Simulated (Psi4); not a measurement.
# CrF3 (SMILES [F][Cr]([F])[F]): UBLYP/def2-SVP

What is the vertical quartet–doublet gap of CrF3 at UBLYP/def2-SVP? 

The results are computed with Psi4 1.11.

## Step 1: The system as given

The species is CrF3 (4 atoms), meant as a quartet with charge 0. As SMILES, `[F][Cr]([F])[F]`. Geometry: a GFN2-xTB relaxation, a rough one for these elements and not checked as a minimum.

Bond lengths: Cr1–F2 1.710 Å, Cr1–F3 1.710 Å, Cr1–F4 1.710 Å. Angles: F2–Cr1–F3 120.0°, F2–Cr1–F4 120.0°, F3–Cr1–F4 120.0°.

## Step 2: Energy and gradient at UBLYP/def2-SVP

The input, job.json:

```json
{
 "schema_name": "qcschema_input",
 "schema_version": 1,
 "molecule": {
  "schema_name": "qcschema_molecule",
  "schema_version": 2,
  "symbols": ["Cr", "F", "F", "F"],
  "geometry": [-0.00018897, -0.00013228, 0.00211649, 3.23097814, -0.04884942, 0.02256333, -1.57274346, 2.82272171, -0.03136945, -1.6580457, -2.77374001, 0.00668963],
  "molecular_charge": 0,
  "molecular_multiplicity": 4,
  "fix_symmetry": "c1"
 },
 "driver": "gradient",
 "model": {
  "method": "blyp",
  "basis": "def2-SVP"
 },
 "keywords": {
  "reference": "uks",
  "puream": true,
  "e_convergence": 1e-09,
  "d_convergence": 1e-08,
  "scf_type": "pk",
  "dft_radial_points": 99,
  "dft_spherical_points": 590,
  "maxiter": 200
 }
}
```

Command:

```
psi4 --qcschema job.json -n 1 --memory 1600MB
```

stdout:

```text
[...]
                   'protocols': {'error_correction': {'default_policy': True, 'policies': None},
                                 'native_files': 'none',
[...]
  Running in c1 symmetry.
[...]
  Nuclear repulsion =  243.943519365514447
[...]
  Multiplicity = 4
[...]
  Nalpha       = 27
  Nbeta        = 24
[...]
    Number of basis functions: 73
[...]
   @UKS iter   1: -1341.15875309218495    1.84316e+00   3.77424e-02 DIIS/ADIIS
[...]
   @UKS iter  15: -1343.77921160129995   -1.81899e-12   1.17439e-09 DIIS
[...]
   @S^2 Observed:                3.768798978E+00
[...]
    Orbital Energies [Eh]
    ---------------------
    Alpha Occupied:
       1A   -214.692128     2A    -24.412785     3A    -24.298597
       4A    -24.298574     5A    -24.298554     6A    -20.799346
       7A    -20.799344     8A    -20.784075     9A     -2.855074
      10A     -1.855918    11A     -1.855910    12A     -1.829379
      13A     -1.037480    14A     -1.026770    15A     -1.026746
      16A     -0.424756    17A     -0.424755    18A     -0.413656
      19A     -0.387468    20A     -0.387427    21A     -0.368216
      22A     -0.368204    23A     -0.367468    24A     -0.350643
      25A     -0.227521    26A     -0.219459    27A     -0.219447
    Alpha Virtual:
[...]
  @UKS Final Energy: -1343.77921160129995
   => Energetics <=
    Nuclear Repulsion Energy =            243.9435193655144474
    One-Electron Energy =               -2339.7221722829126520
    Two-Electron Energy =                 832.0324304787804977
    DFT Exchange-Correlation Energy =     -80.0329891626821706
    Empirical Dispersion Energy =           0.0000000000000000
    VV10 Nonlocal Energy =                  0.0000000000000000
    Total Energy =                      -1343.7792116012999486
[...]
 Multipole Moments:
 ------------------------------------------------------------------------------------
     Multipole            Electronic (a.u.)      Nuclear  (a.u.)        Total (a.u.)
 ------------------------------------------------------------------------------------
 L = 1.  Multiply by 2.5417464519 to convert [e a0] to [Debye]
 Dipole X            :         -0.0004553            0.0000798           -0.0003755
 Dipole Y            :         -0.0003285            0.0000559           -0.0002727
 Dipole Z            :          0.0033706           -0.0008939            0.0024767
 Magnitude           :                                                    0.0025198
[...]
  -Total Gradient:
     Atom            X                  Y                   Z
    ------   -----------------  -----------------  -----------------
       1       -0.000070444447    -0.000055274586     0.000012164178
       2       -0.010390438000     0.000103247259    -0.000081811253
       3        0.005049460702    -0.009020588094     0.000088383351
       4        0.005448801756     0.009055828394    -0.000028690261
[...]
```

The result, in JSON:

```text
{
 "driver": "gradient",
 "model": {
  "method": "blyp",
  "basis": "def2-SVP"
 },
 "success": true,
 "return_result": [-7.04444470965189e-05, -5.5274586225311166e-05, 1.216417788009195e-05, -0.01039043800012926, 0.00010324725931065573, -8.181125332214114e-05, 0.005049460701720382, -0.009020588093602372, 8.838335066490123e-05, 0.005448801755512822, 0.009055828394358797, -2.869026146689303e-05],
 "properties": {
  "calcinfo_nbasis": 73,
  "calcinfo_nmo": 73,
  "calcinfo_nalpha": 27,
  "calcinfo_nbeta": 24,
  "calcinfo_natom": 4,
  "nuclear_repulsion_energy": 243.94351936551445,
  "return_energy": -1343.7792116013,
  "return_gradient": [-7.04444470965189e-05, -5.5274586225311166e-05, 1.216417788009195e-05, -0.01039043800012926, 0.00010324725931065573, -8.181125332214114e-05, 0.005049460701720382, -0.009020588093602372, 8.838335066490123e-05, 0.005448801755512822, 0.009055828394358797, -2.869026146689303e-05],
  "scf_one_electron_energy": -2339.7221722829127,
  "scf_two_electron_energy": 832.0324304787805,
  "scf_xc_energy": -80.03298916268217,
  "scf_dipole_moment": [-0.0003755021079537152, -0.000272673796896411, 0.0024766710996200108],
  "scf_total_energy": -1343.7792116013,
  "scf_total_gradient": [-7.04444470965189e-05, -5.5274586225311166e-05, 1.216417788009195e-05, -0.01039043800012926, 0.00010324725931065573, -8.181125332214114e-05, 0.005049460701720382, -0.009020588093602372, 8.838335066490123e-05, 0.005448801755512822, 0.009055828394358797, -2.869026146689303e-05],
  "scf_iterations": 15
 }
}
```

It took 16 s on 1 thread of Intel Xeon Platinum 8488C (Sapphire Rapids), shared host; peak memory 0.62 GiB.

## Step 3: The doublet

The input, calc.dat:

```
memory 1600 mb

molecule {
  0 2
  Cr    -0.000100    -0.000070     0.001120
  F      1.709760    -0.025850     0.011940
  F     -0.832260     1.493720    -0.016600
  F     -0.877400    -1.467800     0.003540
  symmetry c1
}

set reference uks
set puream true
set e_convergence 1e-09
set d_convergence 1e-08
set scf_type pk
set dft_radial_points 99
set dft_spherical_points 590
set maxiter 200

energy_value, wavefunction = gradient('blyp/def2-SVP', return_wfn=True)
oeprop(wavefunction, 'MULLIKEN_CHARGES', 'WIBERG_LOWDIN_INDICES', 'DIPOLE')
print_variables()
```

Command:

```
psi4 -n 1 calc.dat calc.out
```

calc.out:

```text
[...]
  Running in c1 symmetry.
[...]
  Nuclear repulsion =  243.943519369601290
[...]
  Multiplicity = 2
[...]
  Nalpha       = 26
  Nbeta        = 25
[...]
    Number of basis functions: 73
[...]
   @UKS iter   1: -1340.71070263187744    2.29121e+00   4.08601e-02 ADIIS/DIIS
[...]
   @UKS iter 119: -1343.75090434095137    1.71212e-10   6.69698e-10 DIIS
[...]
   @S^2 Observed:                1.753686820E+00
[...]
  @UKS Final Energy: -1343.75090434095137
   => Energetics <=
    Nuclear Repulsion Energy =            243.9435193696012902
    One-Electron Energy =               -2339.6349380989986457
    Two-Electron Energy =                 831.9308060308802624
    DFT Exchange-Correlation Energy =     -79.9902916424344710
    Empirical Dispersion Energy =           0.0000000000000000
    VV10 Nonlocal Energy =                  0.0000000000000000
    Total Energy =                      -1343.7509043409513652
[...]
  -Total Gradient:
     Atom            X                  Y                   Z
    ------   -----------------  -----------------  -----------------
       1        0.001327516780     0.002338624177     0.000028051605
       2       -0.008934595577    -0.000207230481    -0.000076044062
       3        0.004102620724    -0.007904835871     0.000067274142
       4        0.003541466384     0.005856528950    -0.000029243504
[...]
 Multipole Moments:
 ------------------------------------------------------------------------------------
     Multipole            Electronic (a.u.)      Nuclear  (a.u.)        Total (a.u.)
 ------------------------------------------------------------------------------------
 L = 1.  Multiply by 2.5417464519 to convert [e a0] to [Debye]
 Dipole X            :         -0.0031188            0.0000798           -0.0030389
 Dipole Y            :         -0.0046594            0.0000559           -0.0046035
 Dipole Z            :          0.0032663           -0.0008939            0.0023723
 Magnitude           :                                                    0.0060046
[...]
  Mulliken Charges: (a.u.)
   Center  Symbol    Alpha    Beta     Spin     Total
       1    CR    12.03989 10.98565  1.05424  0.97446
       2     F     4.63067  4.69461 -0.06394 -0.32528
       3     F     4.62959  4.69564 -0.06604 -0.32523
       4     F     4.69985  4.62411  0.07575 -0.32396
   Total alpha = 26.00000, Total beta = 25.00000, Total charge =  0.00000
  Wiberg Bond Indices using Orthogonal Lowdin Orbitals:
  Total Bond Index:
  Irrep: 1 Size: 4 x 4
[...]
```

Run time: 64 s. Hardware: 1 thread of Intel Xeon Platinum 8488C (Sapphire Rapids), shared host; peak memory 0.62 GiB.

## Step 4: Summary of results

At UBLYP/def2-SVP:

| quantity | value |
| --- | --- |
| quartet: total energy | -1343.77921 Eh |
| quartet: dipole moment | 0.01 D |
| quartet: HOMO energy (highest over α and β) | -5.97 eV |
| quartet: LUMO energy (lowest over α and β) | -4.28 eV |
| quartet: ⟨S²⟩ | 3.769 |
| quartet: largest force on an atom | 0.543 eV/Å |
| doublet: total energy | -1343.75090 Eh |
| doublet: dipole moment | 0.02 D |
| doublet: HOMO energy (highest over α and β) | -5.28 eV |
| doublet: LUMO energy (lowest over α and β) | -4.19 eV |
| doublet: ⟨S²⟩ | 1.754 |
| doublet: largest force on an atom | 0.460 eV/Å |
| vertical energy of the doublet above the quartet | 0.770 eV |

In words: At this shape the doublet lies 0.77 eV (17.8 kcal/mol) above the quartet. The largest force (quartet) is 0.54 eV/Å: the shape isn't a stationary point for this species at this level. ⟨S²⟩ (doublet) is 1.75 where a pure doublet has 0.75: the reference is spin-contaminated. Mulliken charges (doublet) run from -0.33 on F2 to +0.97 on Cr1.
